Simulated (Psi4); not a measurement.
# CAM-B3LYP/cc-pVDZ (density fitting with def2-universal-jkfit, sweep point 3) run of C2H8OSi (SMILES CC[SiH2]O)

What is the vertical ionisation energy of C2H8OSi at CAM-B3LYP/cc-pVDZ (density fitting with def2-universal-jkfit, sweep point 3)? 

The results are computed with Psi4 1.11.

2 further runs of the same task are left out: 2 set aside as unsound or not needed.

## (1) The molecule

C2H8OSi: 12 atoms, total charge 0, spin state singlet. SMILES: `CC[SiH2]O`. Geometry: relaxed at PBE0-D4/def2-TZVP. This is one conformer, not always the lowest.

Bond lengths: C1–C2 1.526 Å, C2–Si3 1.868 Å, Si3–O4 1.653 Å, C1–H5 1.094 Å, C1–H6 1.093 Å, C1–H7 1.093 Å, C2–H8 1.096 Å, C2–H9 1.097 Å, Si3–H10 1.494 Å, Si3–H11 1.484 Å, O4–H12 0.957 Å. Some angles: C1–C2–Si3 113.6°, C2–Si3–O4 112.4°, C1–C2–H8 110.5°, C1–C2–H9 110.5°, Si3–C2–H8 108.4°, Si3–C2–H9 107.5°, C2–C1–H5 111.5°, C2–C1–H6 111.3°, C2–C1–H7 111.8°, C2–Si3–H10 108.7°.

## (2) The energy at CAM-B3LYP/cc-pVDZ (density fitting with def2-universal-jkfit, sweep point 3)

run.py reads:

```python
import psi4

psi4.set_memory(1600000000)
psi4.set_num_threads(1)
psi4.core.set_output_file('output.dat', False)

mol = psi4.geometry("""
0 1
C     -2.76277959    -0.59545270    -0.24642029
C     -0.36490611    -1.12476499     1.26725034
Si     2.54753979     0.26116015    -0.16742973
O      2.37727546     3.36881476    -0.43388112
H     -2.61670376    -1.32526493    -2.17469682
H     -3.13524461     1.43297932    -0.37548858
H     -4.42460475    -1.46510466     0.61756250
H     -0.55198900    -0.39854324     3.19684969
H     -0.05877048    -3.16680304     1.44979788
H      2.94003590    -0.89478532    -2.71270185
H      4.78214093    -0.23602679     1.45338836
H      1.41370411     4.03947856    -1.81016865
units bohr
symmetry c1
""")

psi4.set_options({
    'puream': True,
    'scf_type': 'df',
    'dft_radial_points': 99,
    'dft_spherical_points': 590,
    'df_basis_scf': 'def2-universal-jkfit',
})

e_tot, wfn = psi4.energy("cam-b3lyp/cc-pVDZ", molecule=mol, return_wfn=True)
print(f'cam-b3lyp/cc-pVDZ energy: {e_tot:.10f} Eh')
for k, v in sorted(psi4.core.scalar_variables().items()):
    print(f'{k:45s} {v:18.10f}')
```

Command:

```sh
$ python run.py
```

output.dat:

```text
[...]
  Running in c1 symmetry.
[...]
  Nuclear repulsion =  176.424078339710434
[...]
  Multiplicity = 1
[...]
  Nalpha       = 21
  Nbeta        = 21
[...]
    Number of basis functions: 100
[...]
   @DF-RKS iter   1:  -445.39572779726092   -3.81996e-01   8.16215e-03 DIIS/ADIIS
[...]
   @DF-RKS iter   8:  -445.70509788663526   -7.43008e-08   7.50667e-07 DIIS
[...]
    Orbital Energies [Eh]
    ---------------------
    Doubly Occupied:
       1A    -66.222865     2A    -19.205146     3A    -10.257372
       4A    -10.243883     5A     -5.368342     6A     -3.728962
       7A     -3.726618     8A     -3.725818     9A     -1.076406
      10A     -0.841885    11A     -0.702148    12A     -0.620865
      13A     -0.534552    14A     -0.511816    15A     -0.483222
      16A     -0.450060    17A     -0.425150    18A     -0.415246
      19A     -0.407208    20A     -0.373332    21A     -0.339251
[...]
  @DF-RKS Final Energy:  -445.70509788663526
   => Energetics <=
    Nuclear Repulsion Energy =            176.4240783397104337
    One-Electron Energy =                -962.9245022744747757
    Two-Electron Energy =                 372.8913874032433000
    DFT Exchange-Correlation Energy =     -32.0960613551142728
    Empirical Dispersion Energy =           0.0000000000000000
    VV10 Nonlocal Energy =                  0.0000000000000000
    Total Energy =                       -445.7050978866352580
[...]
 Multipole Moments:
 ------------------------------------------------------------------------------------
     Multipole            Electronic (a.u.)      Nuclear  (a.u.)        Total (a.u.)
 ------------------------------------------------------------------------------------
 L = 1.  Multiply by 2.5417464519 to convert [e a0] to [Debye]
 Dipole X            :          3.9109937           -4.4557490           -0.5447554
 Dipole Y            :          2.8772321           -3.0051931           -0.1279610
 Dipole Z            :         -0.0856919           -0.1933932           -0.2790851
 Magnitude           :                                                    0.6253167
[...]
```

Standard output:

```text
cam-b3lyp/cc-pVDZ energy: -445.7050978866 Eh
CURRENT ENERGY                                   -445.7050978866
CURRENT REFERENCE ENERGY                         -445.7050978866
DD SOLVATION ENERGY                                 0.0000000000
DFT FUNCTIONAL TOTAL ENERGY                      -445.7050978866
DFT TOTAL ENERGY                                 -445.7050978866
DFT VV10 ENERGY                                     0.0000000000
DFT XC ENERGY                                     -32.0960613551
GRID ELECTRONS ALPHA                               21.0000015441
GRID ELECTRONS BETA                                21.0000015441
GRID ELECTRONS TOTAL                               42.0000030882
NUCLEAR REPULSION ENERGY                          176.4240783397
ONE-ELECTRON ENERGY                              -962.9245022745
PCM POLARIZATION ENERGY                             0.0000000000
PE ENERGY                                           0.0000000000
SCF ITERATION ENERGY                             -445.7050978866
SCF ITERATIONS                                      8.0000000000
SCF TOTAL ENERGY                                 -445.7050978866
TWO-ELECTRON ENERGY                               372.8913874032
XC GRID RADIAL POINTS                              99.0000000000
XC GRID SPHERICAL POINTS                          590.0000000000
XC GRID TOTAL POINTS                           659116.0000000000
```

Run time: 40 s. Hardware: 1 thread of Intel Xeon Platinum 8259CL at 2.50GHz (Skylake/Cascade Lake), shared host; peak memory 1.2 GiB.

## (3) The doublet cation, same level

c2h8osi.py reads:

```python
import psi4

psi4.set_memory('1600 MB')
psi4.set_num_threads(1)
psi4.set_output_file('output.dat', False)

geom = psi4.geometry("""
1 2
C     -2.76277959    -0.59545270    -0.24642029
C     -0.36490611    -1.12476499     1.26725034
Si     2.54753979     0.26116015    -0.16742973
O      2.37727546     3.36881476    -0.43388112
H     -2.61670376    -1.32526493    -2.17469682
H     -3.13524461     1.43297932    -0.37548858
H     -4.42460475    -1.46510466     0.61756250
H     -0.55198900    -0.39854324     3.19684969
H     -0.05877048    -3.16680304     1.44979788
H      2.94003590    -0.89478532    -2.71270185
H      4.78214093    -0.23602679     1.45338836
H      1.41370411     4.03947856    -1.81016865
units bohr
symmetry c1
""")

options = {'basis': 'cc-pVDZ', 'reference': 'uks', 'puream': True, 'scf_type': 'df', 'dft_radial_points': 99, 'dft_spherical_points': 590, 'df_basis_scf': 'def2-universal-jkfit', 'maxiter': 100}
psi4.set_options(options)

energy_value, wavefunction = psi4.energy("cam-b3lyp", return_wfn=True)
print('E =', round(energy_value, 9))
for k, v in sorted(psi4.core.scalar_variables().items()):
    print(f'{k:45s} {v:18.10f}')
```

Command:

```sh
$ python c2h8osi.py
```

output.dat:

```text
[...]
  Running in c1 symmetry.
[...]
  Nuclear repulsion =  176.424078339710434
[...]
  Multiplicity = 2
[...]
  Nalpha       = 21
  Nbeta        = 20
[...]
    Number of basis functions: 100
[...]
   @DF-UKS iter   1:  -445.00016961220399    1.35622e-02   7.73405e-03 ADIIS/DIIS
[...]
   @DF-UKS iter  16:  -445.33063055131760   -3.09492e-08   5.35968e-07 DIIS
[...]
   @S^2 Observed:                7.579840488E-01
[...]
    Orbital Energies [Eh]
    ---------------------
    Alpha Occupied:
       1A    -66.474433     2A    -19.474969     3A    -10.520291
       4A    -10.468045     5A     -5.620411     6A     -3.981869
       7A     -3.979592     8A     -3.976244     9A     -1.335207
      10A     -1.086982    11A     -0.938562    12A     -0.863558
      13A     -0.779256    14A     -0.747925    15A     -0.714989
      16A     -0.687708    17A     -0.672365    18A     -0.651253
      19A     -0.632505    20A     -0.606265    21A     -0.605099
    Alpha Virtual:
      22A     -0.135486    23A     -0.095015    24A     -0.071579
      25A     -0.054241    26A     -0.045249    27A     -0.033093
[...]
  @DF-UKS Final Energy:  -445.33063055131760
   => Energetics <=
    Nuclear Repulsion Energy =            176.4240783397104337
    One-Electron Energy =                -952.8362941390273591
    Two-Electron Energy =                 362.9536754990508030
    DFT Exchange-Correlation Energy =     -31.8720902510514286
    Empirical Dispersion Energy =           0.0000000000000000
    VV10 Nonlocal Energy =                  0.0000000000000000
    Total Energy =                       -445.3306305513175971
[...]
 Multipole Moments:
 ------------------------------------------------------------------------------------
     Multipole            Electronic (a.u.)      Nuclear  (a.u.)        Total (a.u.)
 ------------------------------------------------------------------------------------
 L = 1.  Multiply by 2.5417464519 to convert [e a0] to [Debye]
 Dipole X            :          3.7715682           -4.4557490           -0.6841808
 Dipole Y            :          2.4398974           -3.0051931           -0.5652957
 Dipole Z            :          0.0227764           -0.1933932           -0.1706168
 Magnitude           :                                                    0.9037548
[...]
```

Standard output:

```text
E = -445.330630551
CURRENT ENERGY                                   -445.3306305513
CURRENT REFERENCE ENERGY                         -445.3306305513
DD SOLVATION ENERGY                                 0.0000000000
DFT FUNCTIONAL TOTAL ENERGY                      -445.3306305513
DFT TOTAL ENERGY                                 -445.3306305513
DFT VV10 ENERGY                                     0.0000000000
DFT XC ENERGY                                     -31.8720902511
GRID ELECTRONS ALPHA                               21.0000013141
GRID ELECTRONS BETA                                20.0000012710
GRID ELECTRONS TOTAL                               41.0000025851
NUCLEAR REPULSION ENERGY                          176.4240783397
ONE-ELECTRON ENERGY                              -952.8362941390
PCM POLARIZATION ENERGY                             0.0000000000
PE ENERGY                                           0.0000000000
SCF ITERATION ENERGY                             -445.3306305513
SCF ITERATIONS                                     16.0000000000
SCF TOTAL ENERGY                                 -445.3306305513
TWO-ELECTRON ENERGY                               362.9536754991
XC GRID RADIAL POINTS                              99.0000000000
XC GRID SPHERICAL POINTS                          590.0000000000
XC GRID TOTAL POINTS                           659116.0000000000
```

Run time: 1.8 min. Hardware: 1 thread of Intel Xeon Platinum 8259CL at 2.50GHz (Skylake/Cascade Lake), shared host; peak memory 1.2 GiB.

## (4) What came out

At CAM-B3LYP/cc-pVDZ (density fitting with def2-universal-jkfit, sweep point 3):

| quantity | value |
| --- | --- |
| singlet C2H8OSi: total energy | -445.70510 Eh |
| singlet C2H8OSi: dipole moment | 1.59 D |
| singlet C2H8OSi: HOMO energy | -9.23 eV |
| singlet C2H8OSi: LUMO energy | 1.95 eV |
| singlet C2H8OSi: HOMO–LUMO gap | 11.18 eV |
| doublet cation: total energy | -445.33063 Eh |
| doublet cation: HOMO energy (highest over α and β) | -16.05 eV |
| doublet cation: LUMO energy (lowest over α and β) | -11.15 eV |
| doublet cation: ⟨S²⟩ | 0.758 |
| vertical ionisation energy (to the doublet cation) | 10.190 eV |

What this shows: Removing an electron at fixed nuclei costs 10.19 eV (983 kJ/mol). −ε(HOMO) before ionisation, 9.23 eV, is 0.96 eV below this ionisation energy.
